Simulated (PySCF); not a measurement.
# Cs²⁺: the SCF solver's settings

The same problem is solved with other solver options, one edit a run.

Method: each script names its method and basis; program: PySCF 2.14.0.

7 further runs of the same task are left out: 4 for a known fault of the program, 3 that didn't finish.

### 1 The atom

Cs²⁺: 1 atom, charge 2, spin multiplicity 2.

### 2 The base run

input.py

```python
from pyscf import gto, scf, mp

mol = gto.M(
    atom='Cs 0 0 0',
    basis='x2c-svpall',
    charge=2,
    spin=1,
    verbose=4,
)
mf = scf.UHF(mol)
mf = mf.sfx2c1e()
mf.kernel()
mp.MP2(mf).kernel()
mf.dip_moment()
print('orbital energies (hartree):', [e[max(0, n-3):n+3].round(4) for e, n in zip(mf.mo_energy, mol.nelec)])
```

On the command line:

```console
python input.py
```

Its log is not repeated here.

In short: E(SCF) = -7782.032053 Eh, 7 cycles, E(MP2) − E(SCF) = -0.20749 Eh, ⟨S²⟩ = 0.757.

### 3 Convergence threshold 1e-07 hartree

Edit 1 changes convergence threshold: default → 1e-07 hartree.

input.py: that of step 2 with these lines changed.

```diff
@@ -11,2 +11,3 @@
 mf = mf.sfx2c1e()
+mf.conv_tol = 1e-07
 mf.kernel()
```

On the command line:

```console
python input.py
```

Output:

```text
PySCF version 2.14.0

[INPUT] verbose = 4
[INPUT] num. atoms = 1
[INPUT] num. electrons = 53
[INPUT] charge = 2
[INPUT] spin (= nelec alpha-beta = 2S) = 1
[INPUT] symmetry False subgroup None
[INPUT] Mole.unit = angstrom
[INPUT] Symbol           X                Y                Z      unit          X                Y                Z       unit  Magmom
[INPUT]  1 Cs     0.000000000000   0.000000000000   0.000000000000 AA    0.000000000000   0.000000000000   0.000000000000 Bohr   0.0

nuclear repulsion = 0
number of shells = 4
number of NR pGTOs = 155
number of NR cGTOs = 54
basis = x2c-svpall
ecp = {}

******** <class 'pyscf.x2c.sfx2c1e.sfX2C1eUHF'> ********
method = sfX2C1eUHF
initial guess = minao
damping factor = 0
level_shift factor = 0
DIIS = <class 'pyscf.scf.diis.CDIIS'>
diis_start_cycle = 1
diis_space = 8
diis_damp = 0
SCF conv_tol = 1e-07
SCF conv_tol_grad = None
SCF max_cycles = 50
direct_scf = True
direct_scf_tol = 1e-13
number electrons alpha = 27  beta = 26

******** <class 'pyscf.x2c.sfx2c1e.SpinFreeX2CHelper'> ********
approx = 1e
xuncontract = 1
Set gradient conv threshold to 0.000316228
init E= -7782.90986818138
[... the frontier-level lines of each cycle are left out ...]

cycle= 1 E= -7782.01813164589  delta_E= 0.892  |g|= 0.158  |ddm|= 1.59
cycle= 2 E= -7782.03118377858  delta_E= -0.0131  |g|= 0.0413  |ddm|= 0.238
cycle= 3 E= -7782.03193126931  delta_E= -0.000747  |g|= 0.0115  |ddm|= 0.0351
cycle= 4 E= -7782.03204574663  delta_E= -0.000114  |g|= 0.00252  |ddm|= 0.0171
cycle= 5 E= -7782.03205259463  delta_E= -6.85e-06  |g|= 0.000293  |ddm|= 0.00459
cycle= 6 E= -7782.0320526815  delta_E= -8.69e-08  |g|= 3.33e-05  |ddm|= 0.000517
Extra cycle  E= -7782.03205268238  delta_E= -8.83e-10  |g|= 1.09e-05  |ddm|= 3.87e-05
converged SCF energy = -7782.03205268238  <S^2> = 0.75745317  2S+1 = 2.0074393

******** <class 'pyscf.mp.ump2.UMP2'> ********
nocc = (np.int64(27), np.int64(26)), nmo = (54, 54)
E(UMP2) = -7782.23953792308  E_corr = -0.207485240694011
E(SCS-UMP2) = -7782.22240637895  E_corr = -0.190353696568023
E_corr(same-spin) = -0.0676483756901426
E_corr(oppo-spin) = -0.139836865003868
Dipole moment(X, Y, Z, Debye):  0.00000, -0.00000,  0.00000
orbital energies (hartree): [array([-1.3339, -1.2683, -1.2683, -0.3455, -0.32  , -0.3156]), array([-1.8495, -1.2477, -1.2477, -0.8441, -0.3356, -0.2884])]
```

Run time: 2.8 s. Hardware: 1 thread, shared host.

This run: E(SCF) = -7782.032053 Eh (no change), 6 cycles, E(MP2) − E(SCF) = -0.20749 Eh, ⟨S²⟩ = 0.757.

### 4 Second-order solver on

Edit 2 changes second-order solver: off → on.

input.py: that of step 2 with these lines changed.

```diff
@@ -11,2 +11,3 @@
 mf = mf.sfx2c1e()
+mf = mf.newton()
 mf.kernel()
```

On the command line:

```console
python input.py
```

Output:

```text
[... 19 set-up lines left out, the same as in an earlier log ...]
******** <class 'pyscf.soscf.newton_ah.SecondOrdersfX2C1eUHF'> ********
method = SecondOrdersfX2C1eUHF
[... 7 set-up lines left out, the same as in an earlier log ...]
SCF conv_tol = 1e-09
[... 9 set-up lines left out, the same as in an earlier log ...]
******** <class 'pyscf.x2c.sfx2c1e.sfX2C1eUHF'> Newton solver flags ********
SCF tol = 1e-09
conv_tol_grad = None
max. SCF cycles = 50
[... 2 set-up lines left out, the same as in an earlier log ...]
max_cycle_inner = 12
max_stepsize = 0.05
ah_start_tol = 1e+09
ah_level_shift = 0
ah_conv_tol = 1e-12
ah_lindep = 1e-14
ah_start_cycle = 1
ah_max_cycle = 40
ah_grad_trust_region = 2.5
kf_interval = 4
kf_trust_region = 5
canonicalization = True
Set conv_tol_grad to 3.16228e-05
[... the frontier-level lines of each cycle are left out ...]
[... 1 set-up line left out, the same as in an earlier log ...]
[... 1 set-up line left out, the same as in an earlier log ...]
[... 1 set-up line left out, the same as in an earlier log ...]
Initial guess E= -7782.01813164589  |g|= 0.15753
macro= 0  E= -7782.0320526825  delta_E= -0.013921  |g|= 6.79464e-05  3 KF 11 JK
macro= 1  E= -7782.03205268249  delta_E= 8.18545e-12  |g|= 3.95401e-06  1 KF 2 JK
Canonicalize SCF orbitals
macro X = 2  E=-7782.03205268249  |g|= 3.95401e-06  total 5 KF 16 JK
converged SCF energy = -7782.03205268249  <S^2> = 0.75745453  2S+1 = 2.0074407

******** <class 'pyscf.mp.ump2.UMP2'> ********
nocc = (np.int64(27), np.int64(26)), nmo = (54, 54)
E(UMP2) = -7782.23953792266  E_corr = -0.207485240169266
E(SCS-UMP2) = -7782.22240636795  E_corr = -0.190353685458598
E_corr(same-spin) = -0.0676483877821391
E_corr(oppo-spin) = -0.139836852387127
Dipole moment(X, Y, Z, Debye):  0.00000, -0.00000,  0.00000
orbital energies (hartree): [array([-1.3339, -1.2683, -1.2683, -0.3455, -0.32  , -0.3156]), array([-1.8495, -1.2477, -1.2477, -0.8441, -0.3356, -0.2884])]
```

Wall time 2.8 s (1 thread, shared host).

Result: E(SCF) = -7782.032053 Eh (no change), 2 macro-iterations, E(MP2) − E(SCF) = -0.20749 Eh, ⟨S²⟩ = 0.757.

### 5 Level shift 0.5 hartree

Edit 3 changes level shift: none → 0.5 hartree.

input.py: that of step 2 with these lines changed.

```diff
@@ -11,2 +11,3 @@
 mf = mf.sfx2c1e()
+mf.level_shift = 0.5
 mf.kernel()
```

On the command line:

```console
python input.py
```

Output:

```text
[... 23 set-up lines left out, the same as in an earlier log ...]
level_shift factor = 0.5
[... 14 set-up lines left out, the same as in an earlier log ...]
Set gradient conv threshold to 3.16228e-05
init E= -7782.90986818138
[... the frontier-level lines of each cycle are left out ...]

cycle= 1 E= -7782.01843668639  delta_E= 0.891  |g|= 0.156  |ddm|= 1.59
cycle= 2 E= -7782.02978035158  delta_E= -0.0113  |g|= 0.0522  |ddm|= 0.18
cycle= 3 E= -7782.03158086119  delta_E= -0.0018  |g|= 0.0217  |ddm|= 0.0606
cycle= 4 E= -7782.03198878291  delta_E= -0.000408  |g|= 0.00763  |ddm|= 0.0297
cycle= 5 E= -7782.03204604825  delta_E= -5.73e-05  |g|= 0.00241  |ddm|= 0.0107
cycle= 6 E= -7782.03205212951  delta_E= -6.08e-06  |g|= 0.000697  |ddm|= 0.00348
cycle= 7 E= -7782.03205263818  delta_E= -5.09e-07  |g|= 0.000198  |ddm|= 0.00101
cycle= 8 E= -7782.03205267884  delta_E= -4.07e-08  |g|= 5.69e-05  |ddm|= 0.000281
cycle= 9 E= -7782.03205268218  delta_E= -3.34e-09  |g|= 1.67e-05  |ddm|= 8e-05
cycle= 10 E= -7782.03205268246  delta_E= -2.77e-10  |g|= 5.04e-06  |ddm|= 2.3e-05
Extra cycle  E= -7782.03205268249  delta_E= -3.37e-11  |g|= 1.18e-06  |ddm|= 7.95e-06
converged SCF energy = -7782.03205268249  <S^2> = 0.75745435  2S+1 = 2.0074405

******** <class 'pyscf.mp.ump2.UMP2'> ********
nocc = (np.int64(27), np.int64(26)), nmo = (54, 54)
E(UMP2) = -7782.23953791181  E_corr = -0.207485229311515
E(SCS-UMP2) = -7782.22240635951  E_corr = -0.190353677020696
E_corr(same-spin) = -0.0676483824843714
E_corr(oppo-spin) = -0.139836846827143
Dipole moment(X, Y, Z, Debye):  0.00000, -0.00000,  0.00000
orbital energies (hartree): [array([-1.3339, -1.2683, -1.2683, -0.3455, -0.32  , -0.3156]), array([-1.8495, -1.2477, -1.2477, -0.8441, -0.3356, -0.2884])]
```

It took 2.7 s on 1 thread, shared host.

Result: E(SCF) = -7782.032053 Eh (no change), 10 cycles, E(MP2) − E(SCF) = -0.20749 Eh, ⟨S²⟩ = 0.757.

### 6 Cycle limit 8

Edit 4 changes cycle limit: 50 → 8.

input.py: that of step 2 with these lines changed.

```diff
@@ -11,2 +11,3 @@
 mf = mf.sfx2c1e()
+mf.max_cycle = 8
 mf.kernel()
```

On the command line:

```console
python input.py
```

Output:

```text
[... 30 set-up lines left out, the same as in an earlier log ...]
SCF max_cycles = 8
[... 8 set-up lines left out, the same as in an earlier log ...]
init E= -7782.90986818138
[... the frontier-level lines of each cycle are left out ...]

cycle= 1 E= -7782.01813164589  delta_E= 0.892  |g|= 0.158  |ddm|= 1.59
cycle= 2 E= -7782.03118377858  delta_E= -0.0131  |g|= 0.0413  |ddm|= 0.238
cycle= 3 E= -7782.03193126931  delta_E= -0.000747  |g|= 0.0115  |ddm|= 0.0351
cycle= 4 E= -7782.03204574663  delta_E= -0.000114  |g|= 0.00252  |ddm|= 0.0171
cycle= 5 E= -7782.03205259463  delta_E= -6.85e-06  |g|= 0.000293  |ddm|= 0.00459
cycle= 6 E= -7782.0320526815  delta_E= -8.69e-08  |g|= 3.33e-05  |ddm|= 0.000517
cycle= 7 E= -7782.03205268247  delta_E= -9.71e-10  |g|= 4.41e-06  |ddm|= 5.16e-05
Extra cycle  E= -7782.03205268249  delta_E= -1.64e-11  |g|= 1.48e-06  |ddm|= 5.04e-06
converged SCF energy = -7782.03205268249  <S^2> = 0.75745449  2S+1 = 2.0074406

******** <class 'pyscf.mp.ump2.UMP2'> ********
nocc = (np.int64(27), np.int64(26)), nmo = (54, 54)
E(UMP2) = -7782.23953790127  E_corr = -0.207485218775679
E(SCS-UMP2) = -7782.22240634794  E_corr = -0.190353665453146
E_corr(same-spin) = -0.0676483812434635
E_corr(oppo-spin) = -0.139836837532215
Dipole moment(X, Y, Z, Debye):  0.00000, -0.00000,  0.00000
orbital energies (hartree): [array([-1.3339, -1.2683, -1.2683, -0.3455, -0.32  , -0.3156]), array([-1.8495, -1.2477, -1.2477, -0.8441, -0.3356, -0.2884])]
```

It took 2.7 s on 1 thread, shared host.

Result: E(SCF) = -7782.032053 Eh (no change), 7 cycles, E(MP2) − E(SCF) = -0.20749 Eh, ⟨S²⟩ = 0.757.

### 7 All runs together

```csv
run,E(SCF) (hartree),from base (eV),cycles,"gap, α spin (eV)",after the SCF
base,-7782.032053,0,7,25.11,MP2 correlation -5.646 eV
convergence threshold 1e-07 hartree,-7782.032053,0.0000,6,25.11,MP2 correlation -5.646 eV
second-order solver on,-7782.032053,0.0000,2 macro,25.11,MP2 correlation -5.646 eV
level shift 0.5 hartree,-7782.032053,0.0000,10,25.11,MP2 correlation -5.646 eV
cycle limit 8,-7782.032053,0.0000,7,25.11,MP2 correlation -5.646 eV
```

Wall time on 1 thread, shared host, start-up included: base 2.8 s; convergence threshold 1e-07 hartree 2.8 s; second-order solver on 2.8 s; level shift 0.5 hartree 2.7 s; cycle limit 8 2.7 s.

Distance from each run's final energy (log10 hartree) by cycle:

```csv
run,cycle 1,cycle 2,cycle 3,cycle 5,cycle 8,cycle 12
base,-1.9,-3.1,-3.9,-7.1,done,done
convergence threshold 1e-07 hartree,-1.9,-3.1,-3.9,-7.1,done,done
level shift 0.5 hartree,-1.9,-2.6,-3.3,-5.2,-8.4,done
cycle limit 8,-1.9,-3.1,-3.9,-7.1,done,done
```

What this shows: The SCF energy stays the same, to the digits that matter, with convergence threshold 1e-07 hartree or second-order solver on or level shift 0.5 hartree or cycle limit 8. The base needs 7 cycles and the run with level shift 0.5 hartree needs 10.
